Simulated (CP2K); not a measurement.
# C3H7I (1-iodopropane): PBE/TZV2P-MOLOPT-PBE-GTH (core potential)

What is the energy change on altering one bond length of C3H7I (1-iodopropane) at PBE/TZV2P-MOLOPT-PBE-GTH (core potential)? 

Program for the calculation: CP2K 2026.2.

## 1. The molecule

C3H7I: 11 atoms, total charge 0, spin state singlet. As SMILES, `CCCI`. Geometry: relaxed at PBE0-D4/def2-TZVP. This is one conformer, not always the lowest.

Bond lengths: C1–C2 1.517 Å, C2–C3 1.510 Å, C3–I4 2.153 Å, C1–H5 1.092 Å, C1–H6 1.092 Å, C1–H7 1.094 Å, C2–H8 1.094 Å, C2–H9 1.098 Å, C3–H10 1.089 Å, C3–H11 1.087 Å. Some angles: C1–C2–C3 114.5°, C2–C3–I4 113.1°, C1–C2–H8 110.4°, C1–C2–H9 109.5°, C3–C2–H8 109.5°, C3–C2–H9 106.4°, C2–C1–H5 110.9°, C2–C1–H6 111.1°, C2–C1–H7 111.1°, C2–C3–H10 112.4°.

## 2. The energy at PBE/TZV2P-MOLOPT-PBE-GTH (core potential)

run.inp

```
&GLOBAL
 PROJECT_NAME run
 RUN_TYPE ENERGY
 PRINT_LEVEL MEDIUM
&END GLOBAL

&FORCE_EVAL
 METHOD QUICKSTEP
 &DFT
  BASIS_SET_FILE_NAME BASIS_MOLOPT_UZH
  POTENTIAL_FILE_NAME POTENTIAL_UZH
  &QS
   METHOD GPW
   EPS_DEFAULT 1.0E-10
  &END QS
  &MGRID
   CUTOFF 400
   REL_CUTOFF 50
   NGRIDS 4
  &END MGRID
  &POISSON
   PERIODIC NONE
   POISSON_SOLVER MULTIPOLE
  &END POISSON
  &SCF
   SCF_GUESS ATOMIC
   EPS_SCF 1.0E-06
   MAX_SCF 40
   &OT
    MINIMIZER CG
    PRECONDITIONER FULL_ALL
   &END OT
   &OUTER_SCF
    EPS_SCF 1.0E-06
    MAX_SCF 10
   &END OUTER_SCF
  &END SCF
  &XC
   &XC_FUNCTIONAL PBE
   &END XC_FUNCTIONAL
  &END XC
  &PRINT
   &MOMENTS
    PERIODIC F
    REFERENCE COM
    MAX_MOMENT 1
   &END MOMENTS
   &MO_CUBES
    NLUMO 1
    NHOMO -1
    WRITE_CUBE F
   &END MO_CUBES
   &HIRSHFELD OFF
   &END HIRSHFELD
  &END PRINT
 &END DFT
 &SUBSYS
  &CELL
   ABC 10.2 11.2 9.9
   PERIODIC NONE
  &END CELL
  &COORD
   UNIT bohr
   C     -0.2365937     2.4556991    -0.2522784
   C      0.4981318    -0.1816027    -1.1005765
   C      0.2520895    -2.1835785     0.9187848
   I     -3.5965268    -2.8309987     2.0677383
   H      0.0702978     3.8263175    -1.7631145
   H     -2.2276092     2.5363904     0.2849707
   H      0.8825021     3.0507739     1.3798780
   H     -0.6011219    -0.7354814    -2.7610788
   H      2.4874465    -0.1887836    -1.6914939
   H      1.2364478    -1.6731635     2.6527975
   H      0.9049898    -4.0243608     0.2798684
  &END COORD
  &TOPOLOGY
   &CENTER_COORDINATES
   &END CENTER_COORDINATES
  &END TOPOLOGY
  &KIND C
   BASIS_SET TZV2P-MOLOPT-PBE-GTH-q4
   POTENTIAL GTH-PBE-q4
  &END KIND
  &KIND I
   BASIS_SET TZV2P-MOLOPT-PBE-GTH-q7
   POTENTIAL GTH-PBE-q7
  &END KIND
  &KIND H
   BASIS_SET TZV2P-MOLOPT-PBE-GTH-q1
   POTENTIAL GTH-PBE-q1
  &END KIND
 &END SUBSYS
&END FORCE_EVAL
```

Launch:

```sh
$ OMP_NUM_THREADS=1 cp2k.psmp -i run.inp > run.out 2>&1
```

What it wrote, cut to the lines that bear on the results:

```text
CP2K| version string:                                       CP2K version 2026.2
[...]
 GLOBAL| Method name                                                        CP2K
[...]
 GLOBAL| Run type                                                         ENERGY
[...]
 DFT| Spin restricted Kohn-Sham (RKS) calculation                            RKS
 DFT| Multiplicity                                                             1
[...]
 DFT| Charge                                                                   0
[...]
 FUNCTIONAL| PBE:
 QS| Method:                                                                 GPW
[...]
 QS| Density cutoff [a.u.]:                                                200.0
[...]
 QS| Relative density cutoff [a.u.]:                                        25.0
[...]
                             - Atoms:                                         11
[...]
                             - Spherical basis functions:                    214
[...]
 Number of electrons:                                                         26
[...]
     1 OT CG       0.15E+00    1.4     0.10386604       -30.0005043894 -3.00E+01
[...]
    26 OT CG       0.80E-01    1.5     0.00000071       -32.6916065805 -1.75E-10
  *** SCF run converged in    26 steps ***
[...]
  Overlap energy of the core charge distribution:               0.00000215484365
  Self energy of the core charge distribution:                -74.52255476291521
  Core Hamiltonian energy:                                     21.02685528365258
  Hartree energy:                                              30.82405445169959
  Exchange-correlation energy:                                -10.01996370775062
  Total energy:                                               -32.69160658047000
[...]
                     Mulliken Population Analysis
 #  Atom  Element  Kind  Atomic population                           Net charge
       1     C        1          3.828979                              0.171021
       2     C        1          3.620552                              0.379448
       3     C        1          3.836576                              0.163424
       4     I        2          7.143215                             -0.143215
       5     H        3          1.066229                             -0.066229
       6     H        3          1.072368                             -0.072368
       7     H        3          1.076809                             -0.076809
       8     H        3          1.111369                             -0.111369
       9     H        3          1.131623                             -0.131623
      10     H        3          1.059347                             -0.059347
      11     H        3          1.052931                             -0.052931
 # Total charge                             26.000000                 -0.000000
[...]
  Dipole moment [Debye]
    X=  0.1978150E+01 Y=  0.6261820E+00 Z= -0.8488373E+00  Total=      2.2418085
[...]
 WARNING : did not converge in ot_eigensolver
 number of iterations          299  exceeded maximum
 current gradient / target gradient   1.3500379002516293E-004  /    1.0000000000000001E-005
[...]
 HOMO - LUMO gap [eV] :    4.497358
 ENERGY| Total FORCE_EVAL ( QS ) energy [hartree]            -32.691606580470001
[...]
```

It took 64 s on 1 thread of Arm Neoverse V1, shared host; peak memory 0.83 GiB.

## 3. The distorted shape

gas.inp

```
&FORCE_EVAL
    METHOD QS
    &DFT
        BASIS_SET_FILE_NAME BASIS_MOLOPT_UZH
        POTENTIAL_FILE_NAME POTENTIAL_UZH
        &QS
            METHOD GPW
            EPS_DEFAULT 1.0E-10
        &END QS
        &MGRID
            CUTOFF 400
            REL_CUTOFF 50
            NGRIDS 4
        &END MGRID
        &POISSON
            PERIODIC NONE
            POISSON_SOLVER MULTIPOLE
        &END POISSON
        ! SCF settings
        &SCF
            SCF_GUESS ATOMIC
            EPS_SCF 1.0E-06
            MAX_SCF 30
            &OT
                MINIMIZER CG
                PRECONDITIONER FULL_ALL
            &END OT
            &OUTER_SCF
                EPS_SCF 1.0E-06
                MAX_SCF 8
            &END OUTER_SCF
        &END SCF
        &XC
            &XC_FUNCTIONAL PBE
            &END XC_FUNCTIONAL
        &END XC
        ! extra output
        &PRINT
            &MOMENTS
                PERIODIC F
                REFERENCE COM
                MAX_MOMENT 1
            &END MOMENTS
            &MO_CUBES
                NLUMO 3
                NHOMO -1
                WRITE_CUBE F
            &END MO_CUBES
            &HIRSHFELD OFF
            &END HIRSHFELD
        &END PRINT
    &END DFT
    ! atoms, cell and kinds
    &SUBSYS
        &CELL
            ABC 10.2 11.4 9.9
            PERIODIC NONE
        &END CELL
        &COORD
            UNIT bohr
            C     -0.4324714     3.0079546    -0.0605960
            C      0.3022541     0.3706528    -0.9088940
            C      0.0562118    -1.6313231     1.1104673
            I     -3.7924044    -2.2787433     2.2594208
            H     -0.1255799     4.3785729    -1.5714320
            H     -2.4234868     3.0886459     0.4766532
            H      0.6866244     3.6030293     1.5715605
            H     -0.7969996    -0.1832260    -2.5693964
            H      2.2915688     0.3634718    -1.4998114
            H      1.0405701    -1.1209081     2.8444800
            H      0.9049898    -4.0243608     0.2798684
        &END COORD
        &TOPOLOGY
            &CENTER_COORDINATES
            &END CENTER_COORDINATES
        &END TOPOLOGY
        &KIND C
            BASIS_SET TZV2P-MOLOPT-PBE-GTH-q4
            POTENTIAL GTH-PBE-q4
        &END KIND
        &KIND I
            BASIS_SET TZV2P-MOLOPT-PBE-GTH-q7
            POTENTIAL GTH-PBE-q7
        &END KIND
        &KIND H
            BASIS_SET TZV2P-MOLOPT-PBE-GTH-q1
            POTENTIAL GTH-PBE-q1
        &END KIND
    &END SUBSYS
&END FORCE_EVAL
&GLOBAL
    PROJECT gas
    RUN_TYPE ENERGY
    PRINT_LEVEL MEDIUM
&END GLOBAL
```

Launch:

```sh
$ OMP_NUM_THREADS=1 cp2k.psmp -i gas.inp -o gas.out
```

What it wrote, cut to the lines that bear on the results:

```text
CP2K| version string:                                       CP2K version 2026.2
[...]
 GLOBAL| Method name                                                        CP2K
[...]
 GLOBAL| Run type                                                         ENERGY
[...]
 DFT| Spin restricted Kohn-Sham (RKS) calculation                            RKS
 DFT| Multiplicity                                                             1
[...]
 DFT| Charge                                                                   0
[...]
 FUNCTIONAL| PBE:
 QS| Method:                                                                 GPW
[...]
 QS| Density cutoff [a.u.]:                                                200.0
[...]
 QS| Relative density cutoff [a.u.]:                                        25.0
[...]
                             - Atoms:                                         11
[...]
                             - Spherical basis functions:                    214
[...]
 Number of electrons:                                                         26
[...]
     1 OT CG       0.15E+00    1.6     0.10747696       -30.0361692614 -3.00E+01
[...]
    28 OT CG       0.10E+00    1.7     0.00000068       -32.6571139022 -1.85E-10
  *** SCF run converged in    28 steps ***
[...]
  Overlap energy of the core charge distribution:               0.00000181048509
  Self energy of the core charge distribution:                -74.52255476291521
  Core Hamiltonian energy:                                     20.78783326435033
  Hartree energy:                                              31.00849809264242
  Exchange-correlation energy:                                 -9.93089230675429
  Total energy:                                               -32.65711390219167
[...]
  Dipole moment [Debye]
    X=  0.1819717E+01 Y=  0.8172197E+00 Z= -0.8218869E+00  Total=      2.1574787
[...]
 WARNING : did not converge in ot_eigensolver
 number of iterations          299  exceeded maximum
 current gradient / target gradient   1.5662590047693680E-004  /    1.0000000000000001E-005
[...]
 HOMO - LUMO gap [eV] :    4.353632
 ENERGY| Total FORCE_EVAL ( QS ) energy [hartree]            -32.657113902191668
[...]
```

It took 77 s on 1 thread of Arm Neoverse V1, shared host; peak memory 0.87 GiB.

## 4. Results

Level: PBE/TZV2P-MOLOPT-PBE-GTH (core potential).

```
                                                          quantity         value
                                         first shape: total energy  -32.69161 Eh
                                        first shape: dipole moment        2.24 D
                                          first shape: HOMO energy      -5.99 eV
                                          first shape: LUMO energy      -1.49 eV
                                        first shape: HOMO–LUMO gap       4.50 eV
                                     distorted shape: total energy  -32.65711 Eh
                                    distorted shape: dipole moment        2.16 D
                                      distorted shape: HOMO energy      -5.95 eV
                                      distorted shape: LUMO energy      -1.59 eV
                                    distorted shape: HOMO–LUMO gap       4.35 eV
energy change with the C3–H11 bond stretched from 1.087 to 1.414 Å      0.939 eV
```

What this shows: With the C3–H11 bond stretched from 1.087 to 1.414 Å the energy rises by 0.94 eV (21.6 kcal/mol). The first shape isn't relaxed at this level, so the change isn't measured from a minimum.
